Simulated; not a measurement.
# Bi: from a guess to a relaxed structure, part 2 of 2

Where does this trial cell of Bi go when cell and atoms are let free?

DFT PBE, scalar-relativistic, plane waves, PAW.

**4. Full relaxation**

The end of the coarse run is made exact in the group found at a tolerance of 0.06 Å and reduced to its primitive cell.

input.yaml

```yaml
crystal:
  lattice:
    - [-3.134517811, 3.134517811, 3.134517811]
    - [3.134517811, -3.134517811, 3.134517811]
    - [3.134517811, 3.134517811, -3.134517811]
  atoms:
    - { symbol: Bi, position: [0.0, 0.5, 0.5] }
    - { symbol: Bi, position: [0.5, 0.0, 0.5] }
    - { symbol: Bi, position: [0.5, 0.5, 0.0] }
basis:
  ecutwfc: 420
kpoints:
  mp_grid: { grid: [10, 10, 10] }
hamiltonian:
  xc: pbe
scf:
  occupations: { method: gaussian, width: 0.1 }
output:
  forces: true
  stress: true
  eigenvalues: true
  write_density: true
  write_potential: true
  elf: true
  volumetric_format: npy
relax:
  adjacent_minimum: "off"
  f_tol: 0.01
  max_steps: 80
  cell: { stress_tol: 0.05 }
```

Run with:

```bash
$ dft run input.yaml --threads 1 --pin off --max-ram 2560MiB --backend cpu --events-out ev --progress --plain --runs-dir out
```

What it wrote, cut to the lines that bear on the results:

```text
Warning: RAYON_NUM_THREADS=1 ignored (pool sized by the plan → 1); use --threads N
[...]
Pseudopotentials: kind: paw
Pseudopotential: Bi, paw, valence charge 15, recommended cutoff 420 eV (normal), Bi.paw
Functional definition: PBE
[...]
Crystal: 3 atoms, lattice volume = 123.189 Å³
Basis set: ecut = 420 eV, 2347 PW (Γ), exchange–correlation on 80×80×80 points (8 copies of the dense FFT grid, shifted against one another)
Bands: 27, of which v1, the nominal top of the filled ones, is band 23 counted from 1 (22 counted from 0)
Symmetry: 48 space group operations
Space group: Im-3m (ITA 229), of the structure as read, at distance tolerance 5.0e-5 Å
k-points: 47 of 1000
[...]
SCF iter   1: F=—  HF=-37188.072366 eV  |F-HF|=—  |Δ(HF+E_count)|=         —  Δρ=1.34e-3  dr2=3.02e-3  ethr=1.77e-3  ⟨swp⟩=6.1  Hψ=5621  notcnv=0
[...]
  atom   2  Bi     0.00000000     0.00000000     0.00000000
  atom   3  Bi     0.00000000    -0.00000000    -0.00000000
[...]
--- Stress (GPa, compression-positive) ---
       -0.047834      -0.000000      -0.000000
       -0.000000      -0.047834       0.000000
        0.000000       0.000000      -0.047834
  P = ⅓ Tr σ = -0.0478 GPa (-0.478 kbar)
--- Band table (eV; the first three rows and the last of 47) ---
[... band rows left out ...]
[...]
--- Relaxed structure (1 steps of the walk, 1 accepted, 1 SCFs on fresh bases) ---
  F+E_penalty+E_count = -37188.07374332 eV   max|allowed force component| = 2.811e-28 eV/Å   (the final SCF, on the basis selected at the relaxed cell)
  cell:  # Å, volume = 123.1891 Å³
    - [-3.134517811, 3.134517811, 3.134517811]
    - [3.134517811, -3.134517811, 3.134517811]
    - [3.134517811, 3.134517811, -3.134517811]
  atoms:
    - { symbol: Bi, position: [0.0, 0.49999999999999994, 0.49999999999999994] }
    - { symbol: Bi, position: [0.49999999999999994, 0.0, 0.49999999999999994] }
    - { symbol: Bi, position: [0.49999999999999994, 0.49999999999999994, 0.0] }
```

Run time: 41 s. Hardware: 1 thread of Arm Neoverse N1, shared host; peak memory 0.43 GiB.

Relaxation path:

```csv
step,E - E(step 1) (eV/cell),largest force component (eV/Å),pressure (GPa),volume (Å³)
1,0.0000,0.0000,-0.05,123.19
2,0.0000,0.0000,-0.05,123.19
```

Step 1 is the start. Step 2 repeats the geometry before it on a plane-wave basis chosen anew for that cell, so its energy need not be comparable with the rows above.

Lengths and angles in the start's conventional setting:

|  | before | after | change |
| --- | --- | --- | --- |
| a (Å) | 6.269 | 6.269 | 0.0 % |
| b (Å) | 6.269 | 6.269 | 0.0 % |
| c (Å) | 6.269 | 6.269 | 0.0 % |
| volume (Å³/atom) | 41.06 | 41.06 | 0.0 % |
| shortest distance (Å) | 3.135 | 3.135 | 0.0 % |
| space group (0.01 Å) | Im-3m | Im-3m | same |

Forces and stress were held to the start's 48 operations: a distortion of lower symmetry was not tested.

The maps below are laid out on this run's own conventional cell (a, b, c = 6.269, 6.269, 6.269 Å).

Density in a lattice plane of the grid's cell (edges 6.27 and 6.27 Å, at 0.000 of the third edge), which holds Bi.

Ten even steps from ' ' (0.01 e/Å³) to '@' (8.19 e/Å³):
```
                  ..==**%%**==..                
                    ::--==--::                  
                        ..                      
                                                
                                                
                                                
..                      ..                      
==--::              ::--==--::              ::--
%%**==..          ..==**%%**==..          ..==**
@@%%++::          ::++%%@@%%++::          ::++%%
%%**==..          ..==**%%**==..          ..==**
==--::              ::--==--::              ::--
..                      ..                      
                                                
                                                
                                                
                        ..                      
                    ::--==--::                  
                  ..==**%%**==..                
                  ::++%%@@%%++::                
```
Columns run along the first of these edges and rows up along the second, over one cell in 24 and 20 even steps from the bottom left corner. Atoms in the plane (fractional): Bi at (0.50, 0.00), Bi at (0.50, 0.50), Bi at (0.00, 0.50).

ELF in the same plane.

Values, 12 rows by 12 columns:
```
0.04 0.05 0.14 0.44 0.45 0.39 0.21 0.39 0.45 0.44 0.14 0.05
0.20 0.14 0.10 0.22 0.40 0.41 0.42 0.41 0.40 0.22 0.10 0.14
0.51 0.44 0.22 0.14 0.24 0.34 0.37 0.34 0.24 0.14 0.22 0.44
0.46 0.45 0.40 0.24 0.34 0.40 0.42 0.40 0.34 0.24 0.40 0.45
0.21 0.39 0.41 0.34 0.40 0.39 0.21 0.39 0.40 0.34 0.41 0.39
0.47 0.21 0.42 0.37 0.42 0.21 0.47 0.21 0.42 0.37 0.42 0.21
0.21 0.39 0.41 0.34 0.40 0.39 0.21 0.39 0.40 0.34 0.41 0.39
0.46 0.45 0.40 0.24 0.34 0.40 0.42 0.40 0.34 0.24 0.40 0.45
0.51 0.44 0.22 0.14 0.24 0.34 0.37 0.34 0.24 0.14 0.22 0.44
0.20 0.14 0.10 0.22 0.40 0.41 0.42 0.41 0.40 0.22 0.10 0.14
0.04 0.05 0.14 0.44 0.45 0.39 0.21 0.39 0.45 0.44 0.14 0.05
0.02 0.04 0.20 0.51 0.46 0.21 0.47 0.21 0.46 0.51 0.20 0.04
```
Columns run along the first of these edges and rows up along the second, over one cell in 12 and 12 even steps from the bottom left corner. Atoms in the plane (fractional): Bi at (0.50, 0.00), Bi at (0.50, 0.50), Bi at (0.00, 0.50).

Both are smooth fields of the valence electrons: close to the nuclei they are not physical.

The highest ELF values outside the cores: 0.51 beside Bi, off the lines to its neighbours, 1.4 Å from Bi.

**5. What came out**

This closing draws on all 2 parts. Changes of volume or cell count from the first structure of part 1.

```
                              quantity                                                                      value
symmetry at the end (tolerance 0.05 Å)                                                space group Im-3m (No. 229)
                     conventional cell  a = 6.269 Å, b = 6.269 Å, c = 6.269 Å, α = 90.00°, β = 90.00°, γ = 90.00°
                                volume                                                              41.06 Å³/atom
        energy over the standard state                                                              +0.53 eV/atom
                       gap on the mesh                                                               none (metal)
```

The space group Im-3m (No. 229) is kept, and the volume per atom grows by 6.2 % from the first guess. It lies above the element's standard state, so it is metastable at best. No finished test with a distortion of lower symmetry is shown, so the end may be a saddle point. Spin-orbit coupling is left out for Bi.
